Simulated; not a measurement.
# NaH: a trial structure relaxed

Where does NaH go from the start given, random cell without symmetry?

Computed with an electronic-structure code (DFT PBE, scalar-relativistic, plane waves, PAW, unless a step's input says otherwise).

## Step 1: The structure to begin with

It takes space group P1 (No. 1, triclinic). Conventional cell: a = 3.838 Å, b = 4.350 Å, c = 5.017 Å, α = 108.43°, β = 111.93°, γ = 99.08°. Na (site symmetry 1) is surrounded by 2 H at 1.87 to 1.88 Å. Around Na (site symmetry 1) lie 3 H at 2.17 to 2.49 Å and 1 Na at 2.49 Å. H (site symmetry 1) is surrounded by 2 Na at 1.88 to 2.49 Å and 1 H at 1.90 Å. Around H (site symmetry 1) lie 4 Na at 1.87 to 2.60 Å and 1 H at 1.90 Å.

Structure file:

```
Na H
1.0
     3.83793    0.00000    0.00000
    -1.87367    4.65436    0.00000
    -0.68641   -1.75872    3.91863
Na H
2 2
Direct
  0.20437 0.86925 0.92496
  0.47167 0.44794 0.24864
  0.51789 0.95344 0.64258
  0.43854 0.60862 0.76366
```

## Step 2: A loose first relaxation

Contents of input.yaml:

```yaml
crystal:
  lattice:
    - [3.8379318091, 0.0, 0.0]
    - [-1.8736689543, 4.6543585815, 0.0]
    - [-0.6864095974, -1.7587176689, 3.9186254385]
  atoms:
    - { symbol: Na, position: [0.2043705341, 0.8692523806, 0.9249636371] }
    - { symbol: Na, position: [0.4716706758, 0.447939867, 0.2486437351] }
    - { symbol: H, position: [0.5178890227, 0.9534394129, 0.6425809765] }
    - { symbol: H, position: [0.4385440017, 0.608619031, 0.7636610672] }
basis:
  ecutwfc: 420
kpoints:
  mp_grid: { grid: [6, 4, 4] }
hamiltonian:
  xc: pbe
scf:
  occupations: { method: gaussian, width: 0.1 }
  lower_state_search: "off"
output:
  forces: true
  stress: true
  eigenvalues: true
relax:
  adjacent_minimum: "off"
  f_tol: 0.04
  max_steps: 70
  cell: { stress_tol: 0.4 }
```

Run with:

```console
$ dft run input.yaml --threads 1 --pin off --max-ram 2560MiB --backend cpu --events-out ev --progress --plain --runs-dir out
```

The log of the run:

```text
Warning: RAYON_NUM_THREADS=1 ignored (pool sized by the plan → 1); use --threads N
Engine: dft, aarch64-unknown-linux-gnu
Pseudopotentials: kind: paw
Pseudopotential: Na, paw, valence charge 9, recommended cutoff 420 eV (normal), Na.paw
Pseudopotential: H, paw, valence charge 1, recommended cutoff 420 eV (normal), H.paw
Functional definition: PBE
  parameter kappa = 0.804
  parameter beta = 0.06672455060314922
  exchange = pbe_x(kappa = kappa, mu = beta*pi^2/3)
  correlation = pbe_c(beta = beta)
Crystal: 4 atoms, lattice volume = 69.999 Å³
Basis set: ecut = 420 eV, 1387 PW (Γ), exchange–correlation on 54×72×60 points (8 copies of the dense FFT grid, shifted against one another)
Bands: 14, of which v1, the nominal top of the filled ones, is band 10 counted from 1 (9 counted from 0)
Symmetry: 1 space group operations
Space group: P1 (ITA 1), of the structure as read, at distance tolerance 4.1e-5 Å
k-points: 52 of 96 (time reversal used)
Non-local potential: Na, projectors of the file, l = 0: 3, l = 1: 2, l = 2: 1
Non-local potential: H, projectors of the file, l = 0: 2, l = 1: 1
PAW form: soft (Blöchl's): semilocal exchange-correlation on the pseudo side does not see the compensation charge
PAW one-centre angular grid: Na, 110 points (default); XC on 64 Gauss nodes
PAW one-centre angular grid: H, 110 points (default); XC on 64 Gauss nodes
Initial density: superposition of atomic densities (neutral atoms: chi_scale 0, normalization atom), corrected by the library's trained network
Initial wavefunctions: pseudopotential atomic-orbital guess
Functional: x = pbe(κ = 0.804, μ = 0.2195149727645171), c = pbe(β = 0.06672455060314922)
SCF iter   1: F=—  HF=-3002.862746 eV  |F-HF|=—  |Δ(HF+E_count)|=         —  Δρ=5.87e-3  dr2=4.42e-2  ethr=1.77e-3  ⟨swp⟩=4.9  Hψ=3607  notcnv=0
preconditioner: auto → none  [insulator: Δε(μ)=0.390 eV  Ē_g=6.653 eV  σ=0.100 eV  W_gap=0.99  n_scr=12 (ndim 8)  ℏωp=8.9 eV  f_vac=0.013  D(μ)=0.01/eV (n_scr^D=0)  ε∞_Penn≈2.8]
SCF iter   2: F=—  HF=-3002.852175 eV  |F-HF|=—  |Δ(HF+E_count)|=   1.06e-2  Δρ=1.32e-3  dr2=2.27e-3  ethr=2.21e-4  ⟨swp⟩=2.0  Hψ=1252  notcnv=0
SCF iter   3: F=—  HF=-3002.853331 eV  |F-HF|=—  |Δ(HF+E_count)|=   1.16e-3  Δρ=5.32e-4  dr2=3.51e-4  ethr=1.14e-5  ⟨swp⟩=2.0  Hψ=824  notcnv=0
SCF iter   4: F=—  HF=-3002.853748 eV  |F-HF|=—  |Δ(HF+E_count)|=   4.16e-4  Δρ=8.52e-5  dr2=7.56e-6  ethr=1.76e-6  ⟨swp⟩=2.0  Hψ=836  notcnv=0
SCF iter   5: F=—  HF=-3002.853756 eV  |F-HF|=—  |Δ(HF+E_count)|=   8.30e-6  Δρ=4.06e-5  dr2=1.15e-6  ethr=3.78e-8  ⟨swp⟩=3.0  Hψ=1252  notcnv=0
SCF iter   6: F=-3002.853756 eV  HF=-3002.853756 eV  |F-HF|=2.72e-8  |Δ(HF+E_count)|=   1.38e-7  Δρ=5.02e-6  dr2=1.34e-8  ethr=5.00e-10  ⟨swp⟩=3.2  Hψ=2942  notcnv=0
SCF 1 converged in 6 iterations: F = -3002.853756 eV  dr2 = 1.34e-8
relax step   1: F+E_penalty+E_count = -3002.85375600 eV  Δ(F+E_penalty+E_count) = +0.000e0 eV  max|allowed force component| = 1.402e0 eV/Å  Δτ_max = 0.0000 Å  P = +2.513 GPa  Ω = 69.999 Å³  (6 SCF iters, dr2 threshold 1.00e-7 eV, accepted)
Crystal: 4 atoms, lattice volume = 69.785 Å³
Basis set: ecut = 420 eV, 1389 PW (Γ), exchange–correlation on 54×72×60 points (8 copies of the dense FFT grid, shifted against one another)
Initial density: handed on by an earlier stage of this run
Initial wavefunctions: those handed on with the density
iter 1 solved again at ethr=2.33e-4 eV; its pass at ethr=3.10e-3 eV (dr2=4.66e-2 eV) is discarded
SCF iter   1: F=—  HF=-3003.550107 eV  |F-HF|=—  |Δ(HF+E_count)|=         —  Δρ=8.81e-3  dr2=4.66e-2  ethr=2.33e-4  ⟨swp⟩=1.0  Hψ=4880  notcnv=0
preconditioner: auto → none  [insulator: Δε(μ)=0.923 eV  Ē_g=6.726 eV  σ=0.100 eV  W_gap=1.00  n_scr=12 (ndim 8)  ℏωp=8.9 eV  f_vac=0.061  D(μ)=0.00/eV (n_scr^D=0)  ε∞_Penn≈2.7]
SCF iter   2: F=—  HF=-3003.540005 eV  |F-HF|=—  |Δ(HF+E_count)|=   1.01e-2  Δρ=3.80e-3  dr2=6.70e-3  ethr=2.33e-4  ⟨swp⟩=1.8  Hψ=778  notcnv=0
SCF iter   3: F=—  HF=-3003.539469 eV  |F-HF|=—  |Δ(HF+E_count)|=   5.35e-4  Δρ=5.18e-4  dr2=1.12e-4  ethr=3.35e-5  ⟨swp⟩=2.0  Hψ=832  notcnv=0
SCF iter   4: F=—  HF=-3003.539492 eV  |F-HF|=—  |Δ(HF+E_count)|=   2.23e-5  Δρ=1.65e-4  dr2=1.21e-5  ethr=5.58e-7  ⟨swp⟩=2.0  Hψ=829  notcnv=0
SCF iter   5: F=—  HF=-3003.539497 eV  |F-HF|=—  |Δ(HF+E_count)|=   5.70e-6  Δρ=4.07e-5  dr2=8.11e-7  ethr=6.04e-8  ⟨swp⟩=2.0  Hψ=832  notcnv=0
SCF iter   6: F=-3003.539498 eV  HF=-3003.539498 eV  |F-HF|=3.04e-8  |Δ(HF+E_count)|=   4.81e-7  Δρ=6.19e-6  dr2=2.08e-8  ethr=2.00e-9  ⟨swp⟩=5.1  Hψ=3280  notcnv=0
SCF 2 converged in 6 iterations: F = -3003.539498 eV  dr2 = 2.08e-8
relax step   2: F+E_penalty+E_count = -3003.53949779 eV  Δ(F+E_penalty+E_count) = -6.857e-1 eV  max|allowed force component| = 6.853e-1 eV/Å  Δτ_max = 0.1949 Å  P = +0.986 GPa  Ω = 69.785 Å³  energy of the carried Pulay correction = +7.245e-5 eV  (6 SCF iters, dr2 threshold 4.00e-7 eV, accepted)
Crystal: 4 atoms, lattice volume = 68.898 Å³
Basis set: ecut = 420 eV, 1359 PW (Γ), exchange–correlation on 54×72×60 points (8 copies of the dense FFT grid, shifted against one another)
iter 1 solved again at ethr=3.94e-4 eV; its pass at ethr=3.10e-3 eV (dr2=7.88e-2 eV) is discarded
SCF iter   1: F=—  HF=-3004.048432 eV  |F-HF|=—  |Δ(HF+E_count)|=         —  Δρ=1.08e-2  dr2=7.88e-2  ethr=3.94e-4  ⟨swp⟩=1.0  Hψ=4844  notcnv=0
preconditioner: auto → none  [insulator: Δε(μ)=1.522 eV  Ē_g=7.042 eV  σ=0.100 eV  W_gap=1.00  n_scr=12 (ndim 8)  ℏωp=8.9 eV  f_vac=0.084  D(μ)=0.00/eV (n_scr^D=0)  ε∞_Penn≈2.6]
SCF iter   2: F=—  HF=-3004.029457 eV  |F-HF|=—  |Δ(HF+E_count)|=   1.90e-2  Δρ=4.36e-3  dr2=1.03e-2  ethr=3.94e-4  ⟨swp⟩=1.5  Hψ=759  notcnv=0
SCF iter   3: F=—  HF=-3004.027997 eV  |F-HF|=—  |Δ(HF+E_count)|=   1.46e-3  Δρ=5.54e-4  dr2=1.14e-4  ethr=5.15e-5  ⟨swp⟩=2.0  Hψ=832  notcnv=0
SCF iter   4: F=—  HF=-3004.028036 eV  |F-HF|=—  |Δ(HF+E_count)|=   3.90e-5  Δρ=1.84e-4  dr2=1.12e-5  ethr=5.72e-7  ⟨swp⟩=2.0  Hψ=832  notcnv=0
SCF iter   5: F=—  HF=-3004.028043 eV  |F-HF|=—  |Δ(HF+E_count)|=   7.36e-6  Δρ=6.43e-5  dr2=1.36e-6  ethr=5.61e-8  ⟨swp⟩=2.0  Hψ=832  notcnv=0
SCF iter   6: F=-3004.028044 eV  HF=-3004.028044 eV  |F-HF|=5.97e-8  |Δ(HF+E_count)|=   1.09e-6  Δρ=1.24e-5  dr2=5.01e-8  ethr=2.00e-9  ⟨swp⟩=5.3  Hψ=3521  notcnv=0
SCF 3 converged in 6 iterations: F = -3004.028044 eV  dr2 = 5.01e-8
relax step   3: F+E_penalty+E_count = -3004.02804414 eV  Δ(F+E_penalty+E_count) = -4.885e-1 eV  max|allowed force component| = 3.334e-1 eV/Å  Δτ_max = 0.1946 Å  P = +1.047 GPa  Ω = 68.898 Å³  energy of the carried Pulay correction = +3.745e-4 eV  (6 SCF iters, dr2 threshold 4.00e-7 eV, accepted)
[... from here on, the SCF cycles and remarks between the steps are left out ...]
relax step   4: F+E_penalty+E_count = -3004.25191529 eV  Δ(F+E_penalty+E_count) = -2.239e-1 eV  max|allowed force component| = 2.216e-1 eV/Å  Δτ_max = 0.1857 Å  P = +1.227 GPa  Ω = 70.085 Å³  energy of the carried Pulay correction = -2.905e-5 eV  (5 SCF iters, dr2 threshold 4.00e-7 eV, accepted)
relax step   5: F+E_penalty+E_count = -3004.39258650 eV  Δ(F+E_penalty+E_count) = -1.407e-1 eV  max|allowed force component| = 1.569e-1 eV/Å  Δτ_max = 0.1295 Å  P = +1.250 GPa  Ω = 71.811 Å³  energy of the carried Pulay correction = -6.038e-4 eV  (5 SCF iters, dr2 threshold 4.00e-7 eV, accepted)
relax step   6: F+E_penalty+E_count = -3004.51142151 eV  Δ(F+E_penalty+E_count) = -1.188e-1 eV  max|allowed force component| = 2.150e-1 eV/Å  Δτ_max = 0.1200 Å  P = +0.904 GPa  Ω = 73.464 Å³  energy of the carried Pulay correction = -1.141e-3 eV  (5 SCF iters, dr2 threshold 4.00e-7 eV, accepted)
relax step   7: F+E_penalty+E_count = -3004.63637943 eV  Δ(F+E_penalty+E_count) = -1.250e-1 eV  max|allowed force component| = 2.160e-1 eV/Å  Δτ_max = 0.1324 Å  P = +0.374 GPa  Ω = 74.067 Å³  energy of the carried Pulay correction = -1.334e-3 eV  (5 SCF iters, dr2 threshold 4.00e-7 eV, accepted)
relax step   8: F+E_penalty+E_count = -3004.75819464 eV  Δ(F+E_penalty+E_count) = -1.218e-1 eV  max|allowed force component| = 1.013e-1 eV/Å  Δτ_max = 0.1433 Å  P = -0.434 GPa  Ω = 74.116 Å³  energy of the carried Pulay correction = -1.350e-3 eV  (5 SCF iters, dr2 threshold 4.00e-7 eV, accepted)
relax step   9: F+E_penalty+E_count = -3004.85781097 eV  Δ(F+E_penalty+E_count) = -9.962e-2 eV  max|allowed force component| = 1.171e-1 eV/Å  Δτ_max = 0.0879 Å  P = -0.838 GPa  Ω = 71.565 Å³  energy of the carried Pulay correction = -5.228e-4 eV  (5 SCF iters, dr2 threshold 4.00e-7 eV, accepted)
relax step  10: F+E_penalty+E_count = -3004.95246875 eV  Δ(F+E_penalty+E_count) = -9.466e-2 eV  max|allowed force component| = 1.209e-1 eV/Å  Δτ_max = 0.0798 Å  P = -0.646 GPa  Ω = 68.096 Å³  energy of the carried Pulay correction = +6.510e-4 eV  (5 SCF iters, dr2 threshold 4.00e-7 eV, accepted)
relax step  11: F+E_penalty+E_count = -3005.04573143 eV  Δ(F+E_penalty+E_count) = -9.326e-2 eV  max|allowed force component| = 1.688e-1 eV/Å  Δτ_max = 0.0863 Å  P = -0.636 GPa  Ω = 64.866 Å³  energy of the carried Pulay correction = +1.799e-3 eV  (5 SCF iters, dr2 threshold 4.00e-7 eV, accepted)
relax step  12: F+E_penalty+E_count = -3005.10674678 eV  Δ(F+E_penalty+E_count) = -6.102e-2 eV  max|allowed force component| = 8.072e-2 eV/Å  Δτ_max = 0.0547 Å  P = -0.547 GPa  Ω = 62.674 Å³  energy of the carried Pulay correction = +2.609e-3 eV  (5 SCF iters, dr2 threshold 4.00e-7 eV, accepted)
relax step  13: F+E_penalty+E_count = -3005.08005855 eV  Δ(F+E_penalty+E_count) = +2.669e-2 eV  max|allowed force component| = 2.353e-1 eV/Å  Δτ_max = 0.0995 Å  P = +1.702 GPa  Ω = 58.532 Å³  energy of the carried Pulay correction = +4.217e-3 eV  (5 SCF iters, dr2 threshold 4.00e-7 eV, rejected (line search))
relax step  14: F+E_penalty+E_count = -3005.11732327 eV  Δ(F+E_penalty+E_count) = -1.058e-2 eV  max|allowed force component| = 3.813e-2 eV/Å  Δτ_max = 0.0327 Å  P = -0.130 GPa  Ω = 62.354 Å³  energy of the carried Pulay correction = +2.730e-3 eV  (7 SCF iters, accepted)
relax step  15: F+E_penalty+E_count = -3005.12684801 eV  Δ(F+E_penalty+E_count) = -9.525e-3 eV  max|allowed force component| = 1.562e-2 eV/Å  Δτ_max = 0.0473 Å  P = -0.041 GPa  Ω = 62.722 Å³  energy of the carried Pulay correction = +2.591e-3 eV  (5 SCF iters, dr2 threshold 4.00e-7 eV, accepted)
relax step  16: F+E_penalty+E_count = -3005.13831460 eV  Δ(F+E_penalty+E_count) = -1.147e-2 eV  max|allowed force component| = 3.361e-2 eV/Å  Δτ_max = 0.0763 Å  P = +0.218 GPa  Ω = 62.467 Å³  energy of the carried Pulay correction = +2.687e-3 eV  (5 SCF iters, dr2 threshold 4.00e-7 eV, accepted)
relax step  17: F+E_penalty+E_count = -3005.14464581 eV  Δ(F+E_penalty+E_count) = -6.331e-3 eV  max|allowed force component| = 1.245e-2 eV/Å  Δτ_max = 0.0368 Å  P = -0.009 GPa  Ω = 63.277 Å³  energy of the carried Pulay correction = +2.383e-3 eV  (5 SCF iters, dr2 threshold 4.00e-7 eV, accepted)
relax step  18: F+E_penalty+E_count = -3005.14381065 eV  Δ(F+E_penalty+E_count) = +8.352e-4 eV  max|allowed force component| = 4.041e-2 eV/Å  Δτ_max = 0.0515 Å  P = -0.018 GPa  Ω = 63.177 Å³  energy of the carried Pulay correction = +2.421e-3 eV  (6 SCF iters, rejected (line search))
relax step  19: F+E_penalty+E_count = -3005.14518477 eV  Δ(F+E_penalty+E_count) = -5.390e-4 eV  max|allowed force component| = 4.323e-3 eV/Å  Δτ_max = 0.0160 Å  P = -0.019 GPa  Ω = 63.327 Å³  energy of the carried Pulay correction = +2.365e-3 eV  (5 SCF iters, accepted)
relax step  20: F+E_penalty+E_count = -3005.21580661 eV  Δ(F+E_penalty+E_count) = -7.062e-2 eV  max|allowed force component| = 4.567e-3 eV/Å  Δτ_max = 0.0000 Å  P = +1.229 GPa  Ω = 63.327 Å³  stress off target by 3.23e0 GPa  SCF on the basis re-selected at this cell (its energy is not comparable with the rows above)  (6 SCF iters)
relax step  21: F+E_penalty+E_count = -3005.23610562 eV  Δ(F+E_penalty+E_count) = -2.030e-2 eV  max|allowed force component| = 8.479e-3 eV/Å  Δτ_max = 0.0056 Å  P = +0.890 GPa  Ω = 64.079 Å³  energy of the carried Pulay correction = -2.655e-4 eV  (4 SCF iters, dr2 threshold 4.00e-7 eV, accepted)
relax step  22: F+E_penalty+E_count = -3005.25390660 eV  Δ(F+E_penalty+E_count) = -1.780e-2 eV  max|allowed force component| = 4.460e-3 eV/Å  Δτ_max = 0.0061 Å  P = +0.378 GPa  Ω = 65.433 Å³  energy of the carried Pulay correction = -7.388e-4 eV  (4 SCF iters, dr2 threshold 4.00e-7 eV, accepted)
relax step  23: F+E_penalty+E_count = -3005.25893547 eV  Δ(F+E_penalty+E_count) = -5.029e-3 eV  max|allowed force component| = 6.422e-4 eV/Å  Δτ_max = 0.0061 Å  P = -0.018 GPa  Ω = 66.581 Å³  energy of the carried Pulay correction = -1.132e-3 eV  (4 SCF iters, dr2 threshold 4.00e-7 eV, accepted)
Basis set: ecut = 420 eV, 1317 PW (Γ), exchange–correlation on 54×90×72 points (8 copies of the dense FFT grid, shifted against one another)
iter 1 solved again at ethr=4.76e-7 eV; its pass at ethr=3.10e-3 eV (dr2=9.53e-5 eV) is discarded
SCF iter   1: F=—  HF=-3005.254636 eV  |F-HF|=—  |Δ(HF+E_count)|=         —  Δρ=4.87e-4  dr2=1.18e-5  ethr=4.76e-7  ⟨swp⟩=2.9  Hψ=5174  notcnv=0
preconditioner: auto → none  [insulator: Δε(μ)=3.477 eV  Ē_g=7.759 eV  σ=0.100 eV  W_gap=1.00  n_scr=12 (ndim 8)  ℏωp=9.1 eV  f_vac=0.134  D(μ)=0.00/eV (n_scr^D=0)  ε∞_Penn≈2.4]
SCF iter   2: F=—  HF=-3005.259308 eV  |F-HF|=—  |Δ(HF+E_count)|=   4.67e-3  Δρ=2.40e-4  dr2=2.06e-6  ethr=5.91e-8  ⟨swp⟩=2.0  Hψ=832  notcnv=0
SCF iter   3: F=—  HF=-3005.260368 eV  |F-HF|=—  |Δ(HF+E_count)|=   1.06e-3  Δρ=1.33e-4  dr2=9.59e-7  ethr=1.03e-8  ⟨swp⟩=2.0  Hψ=832  notcnv=0
SCF iter   4: F=—  HF=-3005.260811 eV  |F-HF|=—  |Δ(HF+E_count)|=   4.42e-4  Δρ=6.93e-6  dr2=2.07e-8  ethr=4.79e-9  ⟨swp⟩=2.1  Hψ=1136  notcnv=0
SCF iter   5: F=-3005.260811 eV  HF=-3005.260811 eV  |F-HF|=7.10e-10  |Δ(HF+E_count)|=   5.83e-8  Δρ=1.98e-6  dr2=1.28e-9  ethr=1.28e-11  ⟨swp⟩=5.2  Hψ=3307  notcnv=0
SCF 24 converged in 5 iterations: F = -3005.260811 eV  dr2 = 1.28e-9
relax step  24: F+E_penalty+E_count = -3005.26081059 eV  Δ(F+E_penalty+E_count) = -1.875e-3 eV  max|allowed force component| = 6.007e-4 eV/Å  Δτ_max = 0.0000 Å  P = +0.010 GPa  Ω = 66.581 Å³  stress off target by 1.49e-1 GPa  SCF on the basis re-selected at this cell (its energy is not comparable with the rows above)  (5 SCF iters)
basis re-selected at this cell: Δ(F+E_penalty+E_count) = -1.875e-3 eV, ΔP = +0.028 GPa vs the last step (what re-selecting the basis moved, of the pressure what is left beyond the Pulay correction that the steps carried, after the strain that the cell walked since its last selection, with what the two solves' SCF thresholds leave and, on support functions, any second-order correction that the steps lacked; it is no measure of the basis error at this ecutwfc). The dense FFT grid was sized anew with the basis: this SCF ran on 27×45×36 points, the steps before it on 27×40×32, so part of this shift can come from that change (see relax.cell in the input reference). This SCF's stress stands 1.49e-1 GPa from its target on what of the cell is left free (relax.cell.stress_tol is 4.00e-1 GPa) and its largest allowed force component is 6.01e-4 eV/Å (relax.f_tol is 4.00e-2 eV/Å): within both
SCF converged after 5 iterations
Free energy (F): -3005.260811 eV
Harris-Foulkes:  -3005.260811 eV  (|F-HF|=7.10e-10)
Internal energy: -3005.260811 eV  (E = F + TS)
E sigma→0 (E₀):  -3005.260811 eV
Fermi energy:    1.901559 eV
--- Per-component energies (eV) ---
  E_band       = -470.269302
  E_kinetic    = 268.208032
  E_local      = -2811.210833  (includes V_loc(G=0)·N_el)
  E_nonlocal   = 233.122913
  E_hartree    = 1021.930608
  E_xc         = -96.192441
  E_vxc        = -123.686951  (∫ρ·V_xc dr)
  E_paw        = -527.127848  (= ΣΔE_a)
  E_vpaw       = -80.563110  (= ΣTr[D̂ρ^β])
  E_aug_tail   = -0.002440  (compensation charges beyond the density's cutoff)
  E_ewald      = -1093.988800
  E_smearing   = -0.000000  (= −TS)
  E_closure    = -0.000000  (closes the sum)
  Σ components = -3005.260811   (vs F -3005.260811, Δ=0.00e0)
--- Forces (eV/Å), atoms counted from 1 ---
  atom   1  Na     0.00033710     0.00013265    -0.00013605
  atom   2  Na    -0.00056592     0.00020459     0.00025427
  atom   3  H      0.00060030    -0.00022447     0.00011765
  atom   4  H     -0.00037309    -0.00011378    -0.00023641
  max |Σ_I F_I| component: 1.62e-6 eV/Å
--- Stress (GPa, compression-positive) ---
       -0.062136      -0.030967      -0.008468
       -0.030967       0.086861      -0.092367
       -0.008468      -0.092367       0.004865
  P = ⅓ Tr σ = 0.0099 GPa (0.099 kbar)
--- Band table (eV; the first three rows and the last of 52) ---
  k-point 0: bands = ["-50.2037", "-50.1948", "-22.1626", "-22.1285", "-22.1276", "-22.1019", "-22.1003", "-22.0809", "-3.1201", "0.1642", "5.0695", "8.0420", "10.2747", "10.3748"]
  k-point 1: bands = ["-50.2013", "-50.1966", "-22.1559", "-22.1281", "-22.1267", "-22.1184", "-22.1045", "-22.0894", "-2.1760", "-0.3150", "5.1988", "6.0031", "8.7249", "8.8655"]
  k-point 2: bands = ["-50.1987", "-50.1986", "-22.1615", "-22.1603", "-22.1183", "-22.1181", "-22.0930", "-22.0926", "-0.6536", "-0.6413", "4.1056", "4.1247", "8.5809", "8.5833"]
  k-point 51: bands = ["-50.1987", "-50.1987", "-22.1606", "-22.1605", "-22.1188", "-22.1188", "-22.0921", "-22.0921", "-0.6635", "-0.6626", "4.0840", "4.0853", "8.6312", "8.6314"]
--- Relaxed structure (22 steps of the walk, 20 accepted, 2 SCFs on fresh bases) ---
  F+E_penalty+E_count = -3005.26081059 eV   max|allowed force component| = 6.007e-4 eV/Å   (the final SCF, on the basis selected at the relaxed cell)
  cell:  # Å, volume = 66.5812 Å³
    - [3.969638760186217, 0.042027459947206906, 0.39441149762533056]
    - [-1.8870001855455651, 5.78156431423721, -1.4531887376738044]
    - [-0.32652004102526283, -3.261282264376111, 3.569366864209321]
  atoms:
    - { symbol: Na, position: [0.24012019165847628, 0.8860228088825459, 1.0611922057588599] }
    - { symbol: Na, position: [0.5761182217255, 0.5535656237591402, 0.22871387548458325] }
    - { symbol: H, position: [0.23997337869365243, 0.8859637843589839, 0.5610915974008999] }
    - { symbol: H, position: [0.5762624422223714, 0.5536984744993302, 0.7288517372556572] }
```

Run time: 3.1 min. Hardware: 1 thread of Arm Neoverse N1, shared host; peak memory 0.36 GiB.

Relaxation path:

| step | E - E(step 1) (eV/cell) | largest force component (eV/Å) | pressure (GPa) | volume (Å³) |
| --- | --- | --- | --- | --- |
| 1 | 0.0000 | 1.4024 | 2.51 | 70.00 |
| 2 | -0.6857 | 0.6853 | 0.99 | 69.78 |
| 3 | -1.1743 | 0.3334 | 1.05 | 68.90 |
| 4 | -1.3982 | 0.2216 | 1.23 | 70.08 |
| 5 | -1.5388 | 0.1569 | 1.25 | 71.81 |
| 6 | -1.6577 | 0.2150 | 0.90 | 73.46 |
| 7 | -1.7826 | 0.2160 | 0.37 | 74.07 |
| 8 | -1.9044 | 0.1013 | -0.43 | 74.12 |
| 9 | -2.0041 | 0.1171 | -0.84 | 71.56 |
| 10 | -2.0987 | 0.1209 | -0.65 | 68.10 |
| 11 | -2.1920 | 0.1688 | -0.64 | 64.87 |
| 12 | -2.2530 | 0.0807 | -0.55 | 62.67 |
| 13 | -2.2263 | 0.2353 | 1.70 | 58.53 |
| 14 | -2.2636 | 0.0381 | -0.13 | 62.35 |
| 15 | -2.2731 | 0.0156 | -0.04 | 62.72 |
| 16 | -2.2846 | 0.0336 | 0.22 | 62.47 |
| 17 | -2.2909 | 0.0124 | -0.01 | 63.28 |
| 18 | -2.2901 | 0.0404 | -0.02 | 63.18 |
| 19 | -2.2914 | 0.0043 | -0.02 | 63.33 |
| 20 | -2.3621 | 0.0046 | 1.23 | 63.33 |
| 21 | -2.3823 | 0.0085 | 0.89 | 64.08 |
| 22 | -2.4002 | 0.0045 | 0.38 | 65.43 |
| 23 | -2.4052 | 0.0006 | -0.02 | 66.58 |
| 24 | -2.4071 | 0.0006 | 0.01 | 66.58 |

Step 1 is the start. Steps 20, 24 each repeat the geometry before them on a plane-wave basis chosen anew, so the energy can jump there without any move. Steps 13, 18 were tried and not accepted.

|  | before | after | change |
| --- | --- | --- | --- |
| a (Å) | 3.838 | 3.989 | +3.9 % |
| b (Å) | 5.017 | 6.253 | +24.6 % |
| c (Å) | 4.350 | 4.846 | +11.4 % |
| α (°) | 108.43 | 140.63 | +29.7 % |
| β (°) | 99.08 | 90.08 | -9.1 % |
| γ (°) | 111.93 | 108.27 | -3.3 % |
| volume (Å³/atom) | 17.50 | 16.65 | -4.9 % |
| shortest distance (Å) | 1.873 | 2.299 | +22.8 % |
| space group (0.01 Å) | P1 | C2/c | changed |

(Part 1 of 2 ends here.)
